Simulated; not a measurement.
# BH6N3: molecular dynamics, part 2 of 3

The plan is to follow the molecule's vibrations and see whether its bonds hold. The start is relaxed first. Runs: 166 steps of 1 fs at constant energy, with velocities drawn for 300 K; 166 steps of 1 fs at constant energy, with velocities drawn for 200 K; 166 steps of 0.5 fs at constant energy (fourth-order Milne integrator), with velocities drawn for 300 K. SMILES of the start: NB(N)N.

RKS PBE-D4/6-31G. Earlier steps stand in the parts before.

## Step 6: Frames from the trajectory

Extended XYZ, with forces in eV/Å:

```xyz
10
time_fs=21.0 T=70 dE=0.2531
B    -0.001    0.054    0.003   -0.239   -0.731   -0.565
N    -0.019    0.026    1.437    1.603    0.244    1.546
H    -0.798    0.384    1.995    0.163   -0.261   -0.201
H     0.893   -0.051    1.989   -1.690    0.192   -0.965
N     1.238    0.137   -0.716    0.940    0.124   -2.004
H     1.300    0.054   -1.791   -0.152    0.069    2.343
H     2.152    0.308   -0.270   -0.638    0.025   -0.309
N    -1.233   -0.191   -0.719   -0.496   -0.294    0.326
H    -1.993   -0.713   -0.250    0.469    0.516   -0.316
H    -1.296   -0.213   -1.735    0.041    0.117    0.144
10
time_fs=42.0 T=210 dE=0.0959
B     0.020   -0.063    0.009   -0.585    0.805   -0.833
N    -0.002    0.065    1.431   -1.389   -0.248    0.705
H    -0.904    0.067    1.945    0.809    0.078   -0.457
H     0.797    0.043    2.038    0.518   -0.049    0.175
N     1.239    0.158   -0.727    0.836    0.160    0.704
H     1.401   -0.122   -1.681   -0.118   -0.065   -0.317
H     2.075    0.562   -0.271   -0.631   -0.357   -0.299
N    -1.242   -0.185   -0.713    0.444   -0.180   -0.274
H    -2.126   -0.408   -0.279   -0.162   -0.132    0.299
H    -1.341   -0.024   -1.718    0.279   -0.012    0.297
10
time_fs=62.0 T=138 dE=0.1792
B    -0.003    0.025    0.007   -0.057   -0.504   -0.536
N    -0.013    0.055    1.434   -1.002    0.160   -0.405
H    -0.824   -0.037    2.033   -0.199    0.100   -0.153
H     0.838    0.020    1.920    1.513   -0.078    0.947
N     1.247    0.133   -0.720   -0.716    0.757    2.199
H     1.348   -0.140   -1.643    0.077   -0.703   -2.348
H     2.055    0.600   -0.349    0.387    0.128    0.342
N    -1.227   -0.230   -0.722    0.352    0.505   -0.186
H    -2.109   -0.265   -0.243   -0.476   -0.243    0.353
H    -1.335    0.109   -1.672    0.121   -0.121   -0.213
10
time_fs=83.0 T=181 dE=0.1310
B    -0.004    0.013    0.007    0.008   -0.133   -0.224
N     0.007    0.054    1.450    1.340   -0.370   -0.290
H    -0.803    0.210    1.985   -1.454    0.218    0.692
H     0.826   -0.098    2.048   -0.164    0.131   -0.579
N     1.223    0.150   -0.720   -0.889   -0.354   -1.061
H     1.327    0.001   -1.724   -0.278   -0.035    0.211
H     2.086    0.303   -0.279    1.461    0.440    0.902
N    -1.232   -0.184   -0.733   -0.380   -0.371    0.738
H    -2.036   -0.658   -0.317    0.179    0.278    0.092
H    -1.278   -0.206   -1.738    0.177    0.196   -0.480
10
time_fs=104.0 T=153 dE=0.1640
B     0.006   -0.025   -0.001    0.025    0.364    0.130
N    -0.009    0.036    1.430   -0.510    0.514    1.970
H    -0.860    0.300    1.990    0.973   -0.483   -0.983
H     0.834    0.082    2.030   -0.458   -0.134   -0.685
N     1.239    0.147   -0.715    1.764    0.265   -1.104
H     1.313    0.011   -1.753   -0.169    0.087    1.291
H     2.158    0.475   -0.306   -1.596   -0.508   -0.415
N    -1.236   -0.176   -0.708   -0.592   -0.422   -0.934
H    -2.080   -0.598   -0.312    0.357    0.201    0.185
H    -1.299   -0.136   -1.735    0.205    0.116    0.544
10
time_fs=124.0 T=71 dE=0.2508
B     0.001    0.021   -0.018    0.359   -0.379    0.801
N    -0.018    0.042    1.431   -1.383    0.198    1.309
H    -0.896    0.019    2.038    1.363    0.100   -1.383
H     0.805    0.090    2.028    0.180   -0.107   -0.298
N     1.252    0.129   -0.722    1.940    1.275    0.141
H     1.390   -0.130   -1.705   -0.262    0.099    0.431
H     2.103    0.658   -0.330   -1.742   -1.183   -0.607
N    -1.226   -0.226   -0.709   -0.792    0.636   -0.923
H    -2.098   -0.282   -0.186    0.029   -0.236    0.070
H    -1.397    0.148   -1.656    0.308   -0.403    0.458
10
time_fs=145.0 T=181 dE=0.1258
B    -0.001   -0.027   -0.005    0.298    0.590    0.541
N     0.003    0.083    1.440    0.608   -0.526   -0.157
H    -0.835   -0.009    1.970   -1.134    0.126    0.346
H     0.789   -0.172    2.033    0.348    0.183   -0.336
N     1.230    0.168   -0.721   -0.647   -0.527   -0.379
H     1.350   -0.145   -1.668   -0.128   -0.076   -0.575
H     2.102    0.361   -0.289    0.854    0.384    0.748
N    -1.229   -0.192   -0.716   -0.407   -0.342    0.010
H    -2.104   -0.501   -0.312    0.022    0.013    0.342
H    -1.305   -0.102   -1.714    0.184    0.173   -0.541
10
time_fs=166.0 T=130 dE=0.1837
B    -0.015    0.035    0.005    0.258   -0.551    0.044
N    -0.001    0.023    1.451    0.737    0.067   -0.493
H    -0.731    0.354    2.029   -1.492    0.250    0.450
H     0.853    0.048    1.984    0.666   -0.156   -0.114
N     1.232    0.132   -0.715   -1.483   -0.177   -0.418
H     1.296    0.102   -1.714   -0.241   -0.228   -0.687
H     2.088    0.394   -0.325    1.609    0.552    1.152
N    -1.231   -0.189   -0.732   -0.127    0.013    0.075
H    -2.061   -0.613   -0.340   -0.074    0.064    0.388
H    -1.249   -0.225   -1.739    0.148    0.166   -0.397
```

On run 1: The temperature starts at 300 K and averages 149 K in the second half, where it ranges from 69 to 231 K; a mean near half the start is what vibrations about a minimum give, since they share energy equally between motion and strain. The total energy strays from its start by at most 1.96 meV/atom, 13 % of the mean kinetic energy, which is poor: the step of 1 fs is too long for the fastest motion. The bonding pattern survives the run.

## Step 7: Run 2

166 steps of 1 fs at constant energy, with velocities drawn for 200 K, starting from the last frame of an earlier run, with new velocities.

input.yaml reads:

```yaml
crystal:
  periodic: [false, false, false]
  atoms:
    - { symbol: B, position_ang: [-0.01469, 0.035507, 0.004599] }
    - { symbol: "N", position_ang: [-0.001328, 0.022749, 1.450602] }
    - { symbol: H, position_ang: [-0.730717, 0.354207, 2.028536] }
    - { symbol: H, position_ang: [0.852882, 0.048063, 1.984241] }
    - { symbol: "N", position_ang: [1.232221, 0.132214, -0.714916] }
    - { symbol: H, position_ang: [1.296279, 0.101785, -1.714504] }
    - { symbol: H, position_ang: [2.087964, 0.393535, -0.324514] }
    - { symbol: "N", position_ang: [-1.230586, -0.189034, -0.731806] }
    - { symbol: H, position_ang: [-2.060759, -0.613321, -0.339607] }
    - { symbol: H, position_ang: [-1.249438, -0.22453, -1.739222] }
basis:
  gaussian: { orbitals: "6-31G" }
hamiltonian:
  xc: pbe
  dispersion: d4
md:
  timestep: 1.0
  n_steps: 166
  ensemble: nve
  temperature: 200.0
  initial_velocities: maxwell_boltzmann
  seed: 24047
```

On the command line:

```
dft run input.yaml --threads 1 --pin off --max-ram 2048MiB --backend cpu --events-out ev --progress --plain --runs-dir out
```

The program printed (excerpt; [...] marks lines left out):

```text
Warning: RAYON_NUM_THREADS=1 ignored (pool sized by the plan → 1); use --threads N
[...]
Functional definition: PBE
[...]
764 factors; integrals over basis functions are off by at most 1.5e-4 eV
[...]
mean field -5239.03785264 eV, -192.5310899370 hartree, gradient 1.5e-5 eV, S^2 0.000000; 0 other end points of the search recorded, 0 dependent functions left out
[...]
reference -5239.03787644 eV, -192.5310908119 hartree; 16, 16 occupied and 32, 32 virtual orbitals, 764 factors
[...]
md step    60: t =    60.00 fs  T =    98.8 K  F+E_penalty+E_count = -5239.07200966 eV  E_kin = 0.102163 eV  conserved = -5238.96984632 eV  (23 SCF iters, 3 dispersion substeps)
[...]
md step    80: t =    80.00 fs  T =   179.8 K  F+E_penalty+E_count = -5239.16337139 eV  E_kin = 0.185918 eV  conserved = -5238.97745342 eV  (21 SCF iters, 3 dispersion substeps)
md step    81: t =    81.00 fs  T =   194.5 K  F+E_penalty+E_count = -5239.18155922 eV  E_kin = 0.201155 eV  conserved = -5238.98040442 eV  (23 SCF iters, 3 dispersion substeps)
```

## Step 8: More of the same log: dynamics from the last frame of an earlier run

Output, continued (excerpt; [...] marks lines left out):

```text
md step    82: t =    82.00 fs  T =   150.0 K  F+E_penalty+E_count = -5239.12834753 eV  E_kin = 0.155076 eV  conserved = -5238.97327173 eV  (23 SCF iters, 3 dispersion substeps)
[...]
md step   103: t =   103.00 fs  T =   214.6 K  F+E_penalty+E_count = -5239.20067911 eV  E_kin = 0.221941 eV  conserved = -5238.97873794 eV  (22 SCF iters, 3 dispersion substeps)
[...]
Atom 6 at     2.143992     0.205580    -0.276653 Å, force     1.088552     0.280560     0.968660 eV/Å
Atom 7 at    -1.246250    -0.211751    -0.723747 Å, force     0.001403     0.216038    -0.189163 eV/Å
Atom 8 at    -2.068195    -0.591883    -0.276896 Å, force    -0.125304    -0.020705     0.254399 eV/Å
Atom 9 at    -1.400394     0.027834    -1.695885 Å, force     0.166182    -0.032560    -0.127856 eV/Å
Dipole moment:     0.014323     0.089795    -0.061995 e Å
```

It took 4.6 min on 1 thread of Arm Neoverse V2, shared host; peak memory 0.097 GiB.

## Step 9: The trajectory

The trajectory, every 12 steps (energies from step 0):

```
time (fs)  T (K)  potential energy change (meV/atom)  total energy change (meV/atom)
      0.0    200                                 0.0                            0.00
     12.0    169                                 3.1                           -0.14
     24.0    173                                 2.7                           -0.11
     36.0    218                                -1.8                            0.08
     48.0    215                                -2.2                           -0.61
     60.0     99                                10.9                            0.39
     72.0    249                                -5.7                           -0.59
     84.0    189                                 0.8                           -0.28
     96.0    147                                 5.6                            0.14
    108.0    243                                -4.9                           -0.48
    120.0    144                                 6.1                            0.33
    132.0    167                                 3.1                           -0.35
    144.0    192                                 1.0                            0.14
    156.0    200                                -0.4                           -0.47
    166.0    210                                -1.2                           -0.13
```

time (fs), T (K) and a bar:
```
      0.0        200 ##################
      7.0        196 ##################
     14.0        160 #########
     22.0        143 #####
     29.0        197 ##################
     36.0        218 #######################
     43.0        196 #################
     51.0        122 
     58.0        191 ################
     65.0        176 #############
     72.0        249 ##############################
     79.0        132 ##
     87.0        151 #######
     94.0        224 ########################
    101.0        125 #
    108.0        243 #############################
    115.0        162 #########
    123.0        195 #################
    130.0        140 ####
    137.0        219 #######################
    144.0        192 ################
    152.0        144 #####
    159.0        170 ###########
    166.0        210 #####################
```

Maxima of the velocity power spectrum (cm⁻¹, relative height; resolution about 400 cm⁻¹): 450 (100), 900 (40), 1660 (41), 3620 (77).

## Step 10: Snapshots as a file

Positions (Å) and forces (eV/Å):

```xyz
10
time_fs=21.0 T=185 dE=0.0128
B     0.009   -0.030    0.015   -0.624    0.313   -0.263
N     0.011    0.043    1.446   -0.091    0.238    1.030
H    -0.850    0.183    1.970   -0.160   -0.162   -0.192
H     0.810    0.268    2.054   -0.087   -0.295   -0.698
N     1.213    0.181   -0.718    2.240   -0.685   -0.751
H     1.295   -0.126   -1.708   -0.278    0.329    0.758
H     2.162    0.136   -0.265   -1.297    0.302   -0.373
N    -1.222   -0.215   -0.743   -0.363   -0.052    0.718
H    -2.127   -0.422   -0.320    0.253   -0.068    0.291
H    -1.366    0.132   -1.677    0.406    0.079   -0.520
10
time_fs=42.0 T=144 dE=0.0605
B     0.016    0.005    0.002   -0.776   -0.188   -0.573
N    -0.039    0.069    1.431    0.058   -0.536    1.784
H    -0.837   -0.220    2.058    0.883    0.578   -1.294
H     0.844    0.000    1.946   -0.154    0.122   -0.050
N     1.247    0.138   -0.739    2.098    0.704    0.300
H     1.433   -0.110   -1.723   -0.614    0.136    0.654
H     2.124    0.547   -0.302   -1.472   -0.724   -0.495
N    -1.222   -0.206   -0.695   -0.566    0.164   -1.460
H    -2.139   -0.232   -0.261    0.084   -0.133    0.438
H    -1.341   -0.071   -1.715    0.460   -0.123    0.698
10
time_fs=62.0 T=182 dE=0.0127
B     0.016    0.032    0.003   -0.862   -0.656   -0.799
N     0.003    0.053    1.419   -1.138   -0.038    1.707
H    -0.892   -0.008    1.937    0.596    0.116   -0.482
H     0.784   -0.092    2.055    0.218    0.157   -0.416
N     1.258    0.111   -0.701    0.288    0.475   -1.084
H     1.258    0.146   -1.723   -0.110   -0.216    0.137
H     2.060    0.622   -0.350    0.121   -0.108    0.440
N    -1.252   -0.179   -0.719   -0.001   -0.278   -0.064
H    -2.126   -0.420   -0.244    0.354    0.151    0.264
H    -1.353   -0.429   -1.710    0.533    0.397    0.297
10
time_fs=83.0 T=132 dE=0.0750
B    -0.006   -0.042    0.003   -0.037    0.650   -0.197
N    -0.008    0.043    1.449    1.895   -0.435   -0.927
H    -0.756    0.314    2.021   -1.626    0.261    0.689
H     0.882    0.191    1.920    0.053   -0.125    0.012
N     1.228    0.159   -0.723   -1.454   -0.272    0.602
H     1.393    0.141   -1.695   -0.383   -0.188   -1.476
H     2.073    0.187   -0.244    1.967    0.276    1.354
N    -1.227   -0.181   -0.724   -0.895   -0.516    0.346
H    -2.078   -0.582   -0.333    0.177    0.213    0.310
H    -1.305   -0.130   -1.721    0.303    0.135   -0.712
10
time_fs=104.0 T=238 dE=-0.0451
B    -0.006    0.029    0.009    0.181   -0.473    0.146
N     0.011    0.038    1.445   -1.300    0.174    0.130
H    -0.864    0.064    1.981    0.303   -0.022   -0.224
H     0.811    0.228    2.017    0.635   -0.028    0.144
N     1.226    0.157   -0.717    1.286    0.079    0.088
H     1.294   -0.211   -1.657   -0.124    0.031   -0.320
H     2.176    0.269   -0.302   -1.150    0.028   -0.124
N    -1.225   -0.231   -0.738    0.246    0.626   -0.319
H    -2.124   -0.361   -0.309   -0.377   -0.227    0.532
H    -1.346    0.156   -1.674    0.301   -0.186   -0.054
10
time_fs=124.0 T=166 dE=0.0362
B     0.003   -0.016   -0.005    0.579    0.497    0.776
N    -0.024    0.082    1.450   -0.853   -0.745    0.431
H    -0.892   -0.179    1.986    1.007    0.549   -0.751
H     0.811   -0.144    1.986    0.082    0.155   -0.035
N     1.239    0.139   -0.735    1.858    0.260   -0.936
H     1.378   -0.191   -1.722   -0.448    0.446    1.219
H     2.107    0.641   -0.397   -1.483   -0.844   -0.163
N    -1.214   -0.185   -0.702   -0.815   -0.315   -1.269
H    -2.111   -0.339   -0.267   -0.146   -0.110    0.315
H    -1.293   -0.154   -1.725    0.219    0.106    0.413
10
time_fs=145.0 T=229 dE=-0.0316
B    -0.007    0.004   -0.020    0.885   -0.035    0.948
N    -0.010    0.046    1.440    0.598    0.048    0.679
H    -0.854    0.297    1.964    0.256   -0.196   -0.204
H     0.828   -0.087    2.058   -1.004    0.208   -1.035
N     1.253    0.116   -0.718    0.371    0.590   -1.371
H     1.331    0.179   -1.765   -0.287   -0.332    1.291
H     2.046    0.595   -0.283   -0.178   -0.226    0.109
N    -1.233   -0.180   -0.708   -1.301   -0.550   -0.122
H    -2.068   -0.559   -0.232    0.597    0.327   -0.237
H    -1.302   -0.249   -1.718    0.064    0.165   -0.058
10
time_fs=166.0 T=210 dE=-0.0116
B    -0.013    0.000   -0.017    0.619   -0.009    0.569
N     0.003    0.034    1.433   -0.003   -0.001   -0.596
H    -0.788    0.405    1.926   -0.471   -0.009    0.427
H     0.882    0.142    1.919    0.171   -0.042    0.210
N     1.251    0.162   -0.692   -1.505   -0.066    0.299
H     1.308    0.009   -1.659    0.057   -0.317   -1.815
H     2.144    0.206   -0.277    1.089    0.281    0.969
N    -1.246   -0.212   -0.724    0.001    0.216   -0.189
H    -2.068   -0.592   -0.277   -0.125   -0.021    0.254
H    -1.400    0.028   -1.696    0.166   -0.033   -0.128
```

On run 2: The temperature starts at 200 K and averages 183 K in the second half, where it ranges from 120 to 253 K. The total energy strays from its start by at most 0.74 meV/atom, 3.9 % of the mean kinetic energy, fair for a step of 1 fs. No bond forms or breaks.

(Continued in part 3 of 3.)
